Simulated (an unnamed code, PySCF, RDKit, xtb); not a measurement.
# Which structure has the formula GeSiNH6Cl?

Given the formula GeSiNH6Cl and nothing else, which arrangement of the atoms is the most stable in the gas at 298.15 K, and what are its properties?

The funnel: GFN2-xTB relaxations, single points with a density functional, relaxations at B3LYP-D3(BJ)/def2-SVP, harmonic vibrations, and a last energy at a higher level. All values are calculated.

8 further runs of the same task are left out: 1 for a known fault of the program, 7 set aside as unsound or not needed.

## (1) Possible bonding patterns

All bonding patterns within simple valence rules are listed by program: one Lewis structure each, at most two rings and one unusual centre or charged pair. O–O, O–halogen and N–halogen bonds and N–N–N chains are not drawn. 

c006 N[SiH2][GeH2][Cl]; c083 [SiH3][NH][GeH2][Cl]; c121 N[Si@H](Cl)[GeH3]; c270 Cl[SiH2][NH2+][GeH2-]; c350 [NH3+][SiH-][GeH2][Cl]; c404 Cl[SiH-][NH2+][GeH3]; c417 [NH3+][Ge-]([SiH3])[Cl]; c437 Cl[SiH2][NH][GeH3]; c490 [NH3+][Si@H-](Cl)=[GeH2]; c508 [NH2][Ge@H]([SiH3])[Cl]; c605 [NH2][GeH2][SiH2]Cl; c630 [SiH3][NH2+][GeH-][Cl]; c676 [NH3+][GeH-][SiH2]Cl; c707 [NH3+][Si-](Cl)[GeH3]; c812 [SiH2-][NH2+][GeH2][Cl].

Candidates are built by distance geometry, with a force field where one applies, in up to four conformers (letters a to d). 10 starts with atoms placed at random are added, to find patterns that the rules miss.

## (2) First filter: tight binding

All 36 starts are relaxed the same way. One of them, c015 (atoms placed at random), in full:

start.xyz

```xyz
10
c015
Cl    -0.224800     0.023420     1.814360
Ge     0.748900    -1.493630    -0.970980
N     -1.362330    -0.565040    -1.930530
Si     0.213410     0.347300    -0.394560
H      1.512420    -1.352670     0.105150
H      0.849590    -0.836290     1.766870
H      1.854450    -0.202710    -0.189400
H     -0.635480     1.144950     1.073420
H     -0.567290    -0.377410     0.621320
H      0.804710     1.412030    -2.029750
```

On the command line:

```console
$ xtb start.xyz --gfn 2 --opt
```

The log of the run, shortened:

```text
* xtb version 6.7.1
[...]
          :  # basis functions                  40          :
[...]
          :  # electrons                        26          :
[...]
          :  Hamiltonian                  GFN2-xTB          :
[...]
          :  net charge                          0          :
          :  unpaired electrons                  0          :
[...]
   *** convergence criteria satisfied after 32 iterations ***
[...]
   *** GEOMETRY OPTIMIZATION CONVERGED AFTER 43 ITERATIONS ***
[...]
   *** convergence criteria satisfied after 3 iterations ***
[...]
         ::                     SUMMARY                     ::
         :::::::::::::::::::::::::::::::::::::::::::::::::::::
         :: total energy             -14.223306313562 Eh    ::
         :: gradient norm              0.000588820410 Eh/a0 ::
         :: HOMO-LUMO gap              3.546757163408 eV    ::
         ::.................................................::
         :: SCC energy               -14.296366472984 Eh    ::
         :: -> isotropic ES            0.023853399611 Eh    ::
         :: -> anisotropic ES          0.000317903054 Eh    ::
         :: -> anisotropic XC         -0.001140106037 Eh    ::
         :: -> dispersion             -0.007415079620 Eh    ::
         :: repulsion energy           0.073060159422 Eh    ::
         :: add. restraining           0.000000000000 Eh    ::
         :: total charge               0.000000000000 e     ::
         :::::::::::::::::::::::::::::::::::::::::::::::::::::
[...]
        13        2.0000           -0.3890991             -10.5879 (HOMO)
        14                         -0.2587582              -7.0412 (LUMO)
[...]
          | TOTAL ENERGY              -14.223306313562 Eh   |
          | GRADIENT NORM               0.000588820410 Eh/α |
          | HOMO-LUMO GAP               3.546757163408 eV   |
           -------------------------------------------------
[...]
```

## (3) Distinct minima at GFN2-xTB

36 of the 36 relaxations converged; 1 ended on a minimum already found. 35 distinct structures remain, the lowest 22 here:

```tsv
label	start	SMILES after	spin	energy (kcal/mol)	note
c630a	drawn	[Cl][GeH].[NH2][SiH3] ‡	singlet	0.0	loosely bound
c083b	drawn	[SiH3][NH][GeH2][Cl]	singlet	6.1	
c083a	drawn	[SiH3][NH][GeH2][Cl]	singlet	7.0	
c437c	drawn	Cl[SiH2][NH][GeH3]	singlet	10.7	
c437a	drawn	Cl[SiH2][NH][GeH3]	singlet	12.0	
c006b	drawn	N[SiH2][GeH2][Cl]	singlet	12.1	
c006a	drawn	N[SiH2][GeH2][Cl]	singlet	12.9	
c508a	drawn	[NH2][Ge@H]([SiH3])[Cl]	singlet	17.9	
c121a	drawn	N[Si@H](Cl)[GeH3]	singlet	19.8	
c270b	drawn	[GeH2].[NH2][SiH2][Cl] ‡	singlet	20.5	loosely bound
c270a	drawn	[GeH2].[NH2][SiH2][Cl] ‡	singlet	21.0	loosely bound
c729	random	[Cl][SiH2][NH][GeH].[H][H] ‡	singlet	21.6	fell apart
c417a	drawn	[NH3].[SiH3][Ge][Cl] ‡	singlet	22.5	loosely bound
c605c	drawn	[NH2][GeH2][SiH2]Cl	singlet	25.1	
c605b	drawn	[NH2][GeH2][SiH2]Cl	singlet	25.6	
c605a	drawn	[NH2][GeH2][SiH2]Cl	singlet	25.6	
c067	random	[GeH2].[NH2][SiH2][Cl] ‡	singlet	27.5	fell apart
c676a	drawn	[NH3][GeH][SiH2][Cl] ‡	singlet	31.5	
c015	random	[ClH].[SiH3][NH][GeH] ‡	singlet	33.6	fell apart
c676b	drawn	[Cl][SiH2][GeH].[NH3] ‡	singlet	34.2	loosely bound
c490a	drawn	[NH3][SiH]([Cl])[GeH2] ‡	singlet	47.0	
c393	random	[ClH].[NH][Ge].[SiH4] ‡	singlet	49.7	fell apart
```

‡ marks the bonded skeleton alone, with all bonds drawn single: no Lewis structure was assigned that passes a check against the bond lengths.

## (4) Second filter: single points

A choice of the minima (the low ones first, few conformers of a pattern, up to a cap) and the lowest that fell apart get a single point at r2SCAN-D4/def2-SVP on the tight-binding geometry, and one at HF/STO-3G for comparison. The lowest singlets are also tried as triplets at the same geometry (label ending in t). The first, c630a:

input.yaml

```yaml
basis:
  gaussian:
    orbitals: def2-SVP
crystal:
  periodic: [false, false, false]
  atoms:
    - {symbol: Cl, position_ang: [1.811971, -0.544579, -3.639459]}
    - {symbol: Ge, position_ang: [1.506817, -2.305050, -2.385188]}
    - {symbol: "N", position_ang: [-0.620794, -1.448660, -1.729734]}
    - {symbol: Si, position_ang: [-0.608153, -0.226404, -0.444867]}
    - {symbol: H, position_ang: [0.293915, 0.822873, -0.887744]}
    - {symbol: H, position_ang: [-1.987815, 0.269854, -0.322593]}
    - {symbol: H, position_ang: [-0.215760, -0.958326, 0.753452]}
    - {symbol: H, position_ang: [-1.202797, -2.250831, -1.524359]}
    - {symbol: H, position_ang: [-0.925122, -1.074084, -2.620085]}
    - {symbol: H, position_ang: [2.084531, -1.560681, -0.992394]}
hamiltonian:
  xc: r2scan
  dispersion: d4
scf:
  lower_state_search: "off"
output: {orbitals: {seedname: orbitals}}
```

On the command line:

```console
$ dft run input.yaml --threads 2 --pin off --max-ram 4350MiB --events-out events.jsonl --progress --plain --runs-dir runs
```

The log of the run, shortened:

```text
Warning: RAYON_NUM_THREADS=2 ignored (pool sized by the plan → 2); use --threads N
Functional definition: r2SCAN
  name "r2SCAN"
[...]
1262 factors; their error is unknown
[...]
mean field -78490.35468926 eV, -2884.4673321570 hartree, gradient 9.4e-6 eV, S^2 0.000000; 0 other end points of the search recorded, 0 dependent functions left out
reference -78490.35469943 eV, -2884.4673325307 hartree; 38, 38 occupied and 74, 74 virtual orbitals, 1262 factors
Total energy: -78490.41978219 eV, -2884.4697242780 hartree
Checks for a lower state left out: stability, starts, cluster_reference, orbital_swaps, neighbouring_geometries, increment
```

It took 1 s on 2 threads of Intel Xeon 6975P-C (Granite Rapids), shared host.

Relative energies in kcal/mol, each column from its lowest structure that stays in one piece:

```tsv
label	SMILES	spin	GFN2-xTB	HF/STO-3G	r2SCAN-D4/def2-SVP
c121a	N[Si@H](Cl)[GeH3]	singlet	19.8	6.7	0.0
c437a	Cl[SiH2][NH][GeH3]	singlet	12.0	1.9	0.8
c437c	Cl[SiH2][NH][GeH3]	singlet	10.7	3.9	1.4
c083b	[SiH3][NH][GeH2][Cl]	singlet	6.1	0.0	3.2
c006a	N[SiH2][GeH2][Cl]	singlet	12.9	8.7	5.5
c083a	[SiH3][NH][GeH2][Cl]	singlet	7.0	3.8	5.5
c006b	N[SiH2][GeH2][Cl]	singlet	12.1	10.7	7.0
c508a	[NH2][Ge@H]([SiH3])[Cl]	singlet	17.9	4.8	9.3
c417a	[NH3].[SiH3][Ge][Cl] ‡	singlet	22.5	46.2	13.8
c630a	[Cl][GeH].[NH2][SiH3] ‡	singlet	0.0	43.7	13.9
c270a	[GeH2].[NH2][SiH2][Cl] ‡	singlet	21.0	67.7	19.6
c270b	[GeH2].[NH2][SiH2][Cl] ‡	singlet	20.5	78.3	24.1
c729	[Cl][SiH2][NH][GeH].[H][H] ‡	singlet	21.6	72.7	28.1
c121at	N[Si@H](Cl)[GeH3]	triplet	–	–	122.1
c437at	Cl[SiH2][NH][GeH3]	triplet	–	–	130.8
```

‡ marks the bonded skeleton alone, with all bonds drawn single: no Lewis structure was assigned that passes a check against the bond lengths.

## (5) Refinement at B3LYP-D3(BJ)/def2-SVP

6 candidates are relaxed at B3LYP-D3(BJ)/def2-SVP (chosen among the lowest in one piece). The first, c121a:

input.yaml

```yaml
crystal:
  periodic: [false, false, false]
  atoms:
    - {symbol: Cl, position_ang: [-0.679151, -1.251851, -4.209286]}
    - {symbol: Ge, position_ang: [0.593400, -2.528942, -1.162528]}
    - {symbol: "N", position_ang: [-2.087065, -0.435636, -1.718993]}
    - {symbol: Si, position_ang: [-0.488918, -0.763738, -2.263063]}
    - {symbol: H, position_ang: [-2.256322, -0.270680, -0.740873]}
    - {symbol: H, position_ang: [-2.870768, -0.908270, -2.139185]}
    - {symbol: H, position_ang: [0.250948, 0.493035, -2.156281]}
    - {symbol: H, position_ang: [0.677017, -2.326542, 0.323555]}
    - {symbol: H, position_ang: [-0.054693, -3.876259, -1.286780]}
    - {symbol: H, position_ang: [2.013334, -2.784180, -1.561370]}
basis:
  gaussian:
    orbitals: def2-SVP
hamiltonian:
  xc: {name: B3LYP}
  dispersion: d3bj
relax:
  f_tol: 0.003
scf:
  lower_state_search: off
```

On the command line:

```console
$ dft run input.yaml --threads 2 --pin off --max-ram 4350MiB --events-out events.jsonl --progress --plain --runs-dir runs
```

The log of the run, shortened:

```text
Warning: RAYON_NUM_THREADS=2 ignored (pool sized by the plan → 2); use --threads N
[...]
Functional definition: B3LYP
  name "B3LYP"
[...]
1176 factors; integrals over basis functions are off by at most 4.3e-4 eV
[...]
mean field -78495.55101291 eV, -2884.6582935289 hartree, gradient 6.5e-6 eV, S^2 0.000000; 0 other end points of the search recorded, 0 dependent functions left out
[...]
Atom 6 at     0.225290     0.574318    -1.928838 Å, force     0.000144    -0.000445    -0.000327 eV/Å
Atom 7 at     0.817715    -2.400743     0.355537 Å, force     0.000348    -0.000330     0.000122 eV/Å
Atom 8 at    -0.306772    -3.845978    -1.349403 Å, force    -0.000110     0.000200    -0.000143 eV/Å
Atom 9 at     1.955126    -2.888917    -1.827122 Å, force    -0.000139    -0.000050     0.000307 eV/Å
Dipole moment:    -0.324268     0.095602     0.254896 e Å
Checks for a lower state left out: stability, starts, cluster_reference, orbital_swaps, neighbouring_geometries, increment
```

It took 32 s on 2 threads of Intel Xeon 6975P-C (Granite Rapids), shared host.

Energy change by step (eV): 0.0000, -0.1875, -0.2064, -0.2164, -0.2365, -0.2594, -0.2746, -0.2741, -0.2914, -0.3139, -0.3168, -0.3464, -0.3506, -0.3550, -0.3557, -0.3558, -0.3558, -0.3559, -0.3559, -0.3559, -0.3559.

After the run. Bond lengths: Cl1–Si4 2.111 Å, Ge2–Si4 2.383 Å, N3–Si4 1.722 Å, N3–H5 1.017 Å, N3–H6 1.016 Å, Si4–H7 1.486 Å, Ge2–H8 1.544 Å, Ge2–H9 1.545 Å, Ge2–H10 1.541 Å. Some angles: Cl1–Si4–Ge2 105.8°, Cl1–Si4–N3 114.5°, Ge2–Si4–N3 108.6°, Cl1–Si4–H7 105.9°, Ge2–Si4–H7 114.8°, N3–Si4–H7 107.5°, Si4–Ge2–H8 111.5°, Si4–Ge2–H9 108.8°, Si4–Ge2–H10 111.0°, Si4–N3–H5 119.9°.

## (6) Ranking at B3LYP-D3(BJ)/def2-SVP

```tsv
label	spin	r2SCAN-D4/def2-SVP (kcal/mol)	B3LYP-D3(BJ)/def2-SVP, relaxed (kcal/mol)	time	note
c121a	singlet	0.0	0.0	32 s	
c437c	singlet	1.4	0.9	46 s	same minimum as c437a
c437a	singlet	0.8	0.9	29 s	
c083b	singlet	3.2	5.5	26 s	
c083a	singlet	5.5	5.5	32 s	same minimum as c083b
c006a	singlet	5.5	8.0	27 s
```

c121a: Bond lengths: Cl1–Si4 2.111 Å, Ge2–Si4 2.383 Å, N3–Si4 1.722 Å, N3–H5 1.017 Å, N3–H6 1.016 Å, Si4–H7 1.486 Å, Ge2–H8 1.544 Å, Ge2–H9 1.545 Å, Ge2–H10 1.541 Å. Some angles: Cl1–Si4–Ge2 105.8°, Cl1–Si4–N3 114.5°, Ge2–Si4–N3 108.6°, Cl1–Si4–H7 105.9°, Ge2–Si4–H7 114.8°, N3–Si4–H7 107.5°, Si4–Ge2–H8 111.5°, Si4–Ge2–H9 108.8°, Si4–Ge2–H10 111.0°, Si4–N3–H5 119.9°.

c437c: Bond lengths: Ge2–N3 1.858 Å, Cl1–Si4 2.096 Å, N3–Si4 1.721 Å, Si4–H5 1.483 Å, Si4–H6 1.485 Å, N3–H7 1.018 Å, Ge2–H8 1.538 Å, Ge2–H9 1.544 Å, Ge2–H10 1.542 Å. Some angles: Ge2–N3–Si4 126.6°, Cl1–Si4–N3 113.2°, Ge2–N3–H7 114.4°, Si4–N3–H7 115.9°, N3–Ge2–H8 105.7°, N3–Ge2–H9 111.4°, N3–Ge2–H10 108.5°, Cl1–Si4–H5 106.0°, Cl1–Si4–H6 106.8°, N3–Si4–H5 109.1°.

c437a: Bond lengths: Ge2–N3 1.858 Å, Cl1–Si4 2.096 Å, N3–Si4 1.721 Å, Si4–H5 1.485 Å, Si4–H6 1.483 Å, N3–H7 1.018 Å, Ge2–H8 1.538 Å, Ge2–H9 1.544 Å, Ge2–H10 1.542 Å. Some angles: Ge2–N3–Si4 126.5°, Cl1–Si4–N3 113.2°, Ge2–N3–H7 114.5°, Si4–N3–H7 115.9°, N3–Ge2–H8 105.7°, N3–Ge2–H9 111.4°, N3–Ge2–H10 108.5°, Cl1–Si4–H5 106.7°, Cl1–Si4–H6 106.0°, N3–Si4–H5 109.1°.

c083b: Bond lengths: Cl1–Ge2 2.193 Å, Ge2–N3 1.828 Å, N3–Si4 1.749 Å, Si4–H5 1.489 Å, Si4–H6 1.494 Å, Si4–H7 1.492 Å, N3–H8 1.019 Å, Ge2–H9 1.533 Å, Ge2–H10 1.536 Å. Some angles: Cl1–Ge2–N3 110.9°, Ge2–N3–Si4 126.7°, Cl1–Ge2–H9 106.5°, Cl1–Ge2–H10 106.6°, N3–Ge2–H9 108.6°, N3–Ge2–H10 108.7°, Ge2–N3–H8 113.6°, Si4–N3–H8 116.7°, N3–Si4–H5 106.5°, N3–Si4–H6 113.7°.

## (7) Vibrations and thermal terms

The lowest few in one piece go on as finalists. Harmonic vibrations at B3LYP-D3(BJ)/def2-SVP test each finalist and give the zero-point energy and the thermal terms. The first, c121a:

input.yaml

```yaml
crystal:
  periodic: [false, false, false]
  atoms:
    - {symbol: Cl, position_ang: [-0.407468, -1.057854, -4.233779]}
    - {symbol: Ge, position_ang: [0.595752, -2.606931, -1.158287]}
    - {symbol: N, position_ang: [-2.054836, -0.575843, -1.496337]}
    - {symbol: Si, position_ang: [-0.468284, -0.720418, -2.151117]}
    - {symbol: H, position_ang: [-2.602046, 0.262823, -1.673318]}
    - {symbol: H, position_ang: [-2.656695, -1.393521, -1.452140]}
    - {symbol: H, position_ang: [0.225290, 0.574318, -1.928838]}
    - {symbol: H, position_ang: [0.817715, -2.400743, 0.355537]}
    - {symbol: H, position_ang: [-0.306772, -3.845978, -1.349403]}
    - {symbol: H, position_ang: [1.955126, -2.888917, -1.827122]}
basis:
  gaussian:
    orbitals: def2-SVP
hamiltonian:
  xc: {name: B3LYP}
  dispersion: d3bj
scf:
  lower_state_search: off
phonons: {}
```

On the command line:

```console
$ dft run input.yaml --threads 2 --pin off --max-ram 4350MiB --events-out events.jsonl --progress --plain --runs-dir runs
```

The log of the run, shortened:

```text
Warning: RAYON_NUM_THREADS=2 ignored (pool sized by the plan → 2); use --threads N
Functional definition: B3LYP
  name "B3LYP"
[...]
1177 factors; integrals over basis functions are off by at most 3.4e-4 eV
[...]
mean field -78495.91289689 eV, -2884.6715925199 hartree, gradient 7.3e-6 eV, S^2 0.000000; 0 other end points of the search recorded, 0 dependent functions left out
[...]
Atom 9 at     1.955126    -2.888917    -1.827122 Å, force    -0.000125    -0.000063     0.000263 eV/Å
Dipole moment:    -0.324269     0.095601     0.254898 e Å
Vibrations: 85.12 112.04 157.13 229.92 287.96 348.48 445.79 468.17 476.50 525.44 696.30 791.74 831.09 866.07 885.24 889.22 918.06 1547.09 2115.97 2123.83 2137.60 2246.96 3555.23 3647.25 cm⁻¹, zero-point energy 1.635860 eV
Checks for a lower state left out: stability, starts, cluster_reference, orbital_swaps, neighbouring_geometries, increment
```

Run time: 74 s. Hardware: 2 threads of Intel Xeon 6975P-C (Granite Rapids), shared host.

## (8) Thermal terms of the finalists

At 298.15 K and 1 atm, ideal gas, rigid rotor and harmonic oscillator:

```tsv
label	SMILES	spin	point group	lowest mode (cm⁻¹)	zero-point (kcal/mol)	G − E (kcal/mol)
c121a	N[Si@H](Cl)[GeH3]	singlet	C1	85	37.7	16.6
c437a	Cl[SiH2][NH][GeH3]	singlet	C1	37	36.9	15.4
c083b	[SiH3][NH][GeH2][Cl]	singlet	C1	41	36.8	15.5
c006a	N[SiH2][GeH2][Cl]	singlet	C1	54	37.8	16.4
```

Chiral structures get −RT ln 2 for their mirror image.

## (9) Energies at the top level

Single points at CCSD(T)/def2-SVP + MP2/def2-TZVPP - MP2/def2-SVP on the refined geometries decide the order.

c121a, CCSD(T)/def2-SVP:

Edit input.yaml of step 7 so:

```diff
@@ -5,3 +5,3 @@
     - {symbol: Ge, position_ang: [0.595752, -2.606931, -1.158287]}
-    - {symbol: N, position_ang: [-2.054836, -0.575843, -1.496337]}
+    - {symbol: "N", position_ang: [-2.054836, -0.575843, -1.496337]}
     - {symbol: Si, position_ang: [-0.468284, -0.720418, -2.151117]}
@@ -16,7 +16,4 @@
     orbitals: def2-SVP
-hamiltonian:
-  xc: {name: B3LYP}
-  dispersion: d3bj
-scf:
-  lower_state_search: off
-phonons: {}
+correlation:
+  method: ccsd_t
+  frozen_orbitals: {H: 0, Si: 5, Ge: 9, Cl: 5, "N": 1}
```

On the command line:

```console
$ dft run input.yaml --threads 2 --pin off --max-ram 4350MiB --events-out events.jsonl --progress --plain --runs-dir runs
```

The log of the run, shortened:

```text
Warning: RAYON_NUM_THREADS=2 ignored (pool sized by the plan → 2); use --threads N
Functional definition: HF
  name "HF"
[...]
1093 factors; integrals over basis functions are off by at most 1.4e-3 eV
[...]
mean field -78403.58879890 eV, -2881.2787444984 hartree, gradient 1.3e-6 eV, S^2 0.000000; 0 other end points of the search recorded, 0 dependent functions left out
20 core orbitals not correlated: weight in the atoms' cores, before any rotation towards them, 1.000 or more for the frozen orbitals, at most 0.000 for the correlated occupied ones
reference -78403.58879890 eV, -2881.2787444984 hartree; 18, 18 occupied and 74, 74 virtual orbitals, 1093 factors
second order -17.31635158 eV of doubles, -0.00000000 eV of singles
cycle   1  -17.94050119 eV  change   -6.2e-1 eV  update   9.6e-2
[...]
cycle   8  -18.54707476 eV  change   -2.4e-5 eV  update   3.8e-5
perturbative correction -0.47998347 eV, -0.0176390672 hartree
Total energy: -78422.61585713 eV, -2881.9779759915 hartree
```

Run time: 6.3 s. Hardware: 2 threads of Intel Xeon 6975P-C (Granite Rapids), shared host.

## (10) c121a at MP2/def2-TZVPP

Edit input.yaml of step 9 so:

```diff
@@ -5,3 +5,3 @@
     - {symbol: Ge, position_ang: [0.595752, -2.606931, -1.158287]}
-    - {symbol: "N", position_ang: [-2.054836, -0.575843, -1.496337]}
+    - {symbol: N, position_ang: [-2.054836, -0.575843, -1.496337]}
     - {symbol: Si, position_ang: [-0.468284, -0.720418, -2.151117]}
@@ -15,5 +15,5 @@
   gaussian:
-    orbitals: def2-SVP
+    orbitals: def2-TZVPP
 correlation:
-  method: ccsd_t
+  method: mp2
   frozen_orbitals: {H: 0, Si: 5, Ge: 9, Cl: 5, "N": 1}
```

On the command line:

```console
$ dft run input.yaml --threads 2 --pin off --max-ram 4350MiB --events-out events.jsonl --progress --plain --runs-dir runs
```

The log of the run, shortened:

```text
Warning: RAYON_NUM_THREADS=2 ignored (pool sized by the plan → 2); use --threads N
Functional definition: HF
  name "HF"
[...]
1461 factors; integrals over basis functions are off by at most 1.0e-3 eV
[...]
mean field -78419.87161202 eV, -2881.8771268437 hartree, gradient 2.8e-6 eV, S^2 0.000000; 0 other end points of the search recorded, 0 dependent functions left out
20 core orbitals not correlated: weight in the atoms' cores, before any rotation towards them, 1.000 or more for the frozen orbitals, at most 0.000 for the correlated occupied ones
reference -78419.87161202 eV, -2881.8771268437 hartree; 18, 18 occupied and 209, 209 virtual orbitals, 1461 factors
second order -21.52472337 eV of doubles, -0.00000000 eV of singles
Total energy: -78441.39633539 eV, -2882.6681458374 hartree
```

It took 4.2 s on 2 threads of Intel Xeon 6975P-C (Granite Rapids), shared host; peak memory 0.61 GiB.

## (11) c437a at CCSD(T)/def2-SVP

input.yaml

```yaml
crystal:
  periodic: [false, false, false]
  atoms:
    - {symbol: Cl, position_ang: [0.502824, 0.928532, -1.539636]}
    - {symbol: Ge, position_ang: [-2.870808, 0.219691, 0.871019]}
    - {symbol: "N", position_ang: [-1.162361, -0.504811, 0.778957]}
    - {symbol: Si, position_ang: [-0.255521, -0.812229, -0.651147]}
    - {symbol: H, position_ang: [0.913617, -1.662413, -0.311655]}
    - {symbol: H, position_ang: [-1.141753, -1.435627, -1.663812]}
    - {symbol: H, position_ang: [-0.623724, -0.425041, 1.639441]}
    - {symbol: H, position_ang: [-3.520239, -0.073261, -0.491885]}
    - {symbol: H, position_ang: [-2.825751, 1.740519, 1.133425]}
    - {symbol: H, position_ang: [-3.635510, -0.477107, 2.014411]}
basis:
  gaussian:
    orbitals: def2-SVP
correlation:
  method: ccsd_t
  frozen_orbitals: {H: 0, Si: 5, Ge: 9, Cl: 5, "N": 1}
```

On the command line:

```console
$ dft run input.yaml --threads 2 --pin off --max-ram 4350MiB --events-out events.jsonl --progress --plain --runs-dir runs
```

The log of the run, shortened:

```text
Warning: RAYON_NUM_THREADS=2 ignored (pool sized by the plan → 2); use --threads N
Functional definition: HF
  name "HF"
[...]
1090 factors; integrals over basis functions are off by at most 1.4e-3 eV
[...]
mean field -78403.74735712 eV, -2881.2845714054 hartree, gradient 2.3e-6 eV, S^2 0.000000; 0 other end points of the search recorded, 0 dependent functions left out
20 core orbitals not correlated: weight in the atoms' cores, before any rotation towards them, 1.000 or more for the frozen orbitals, at most 0.000 for the correlated occupied ones
reference -78403.74735712 eV, -2881.2845714054 hartree; 18, 18 occupied and 74, 74 virtual orbitals, 1090 factors
second order -17.27277904 eV of doubles, -0.00000000 eV of singles
cycle   1  -17.84735015 eV  change   -5.7e-1 eV  update   9.8e-2
[...]
cycle   8  -18.47567151 eV  change   -2.3e-5 eV  update   3.3e-5
perturbative correction -0.47426146 eV, -0.0174287873 hartree
Total energy: -78422.69729009 eV, -2881.9809685975 hartree
```

It took 5.7 s on 2 threads of Intel Xeon 6975P-C (Granite Rapids), shared host.

[end of part 1 of 2]
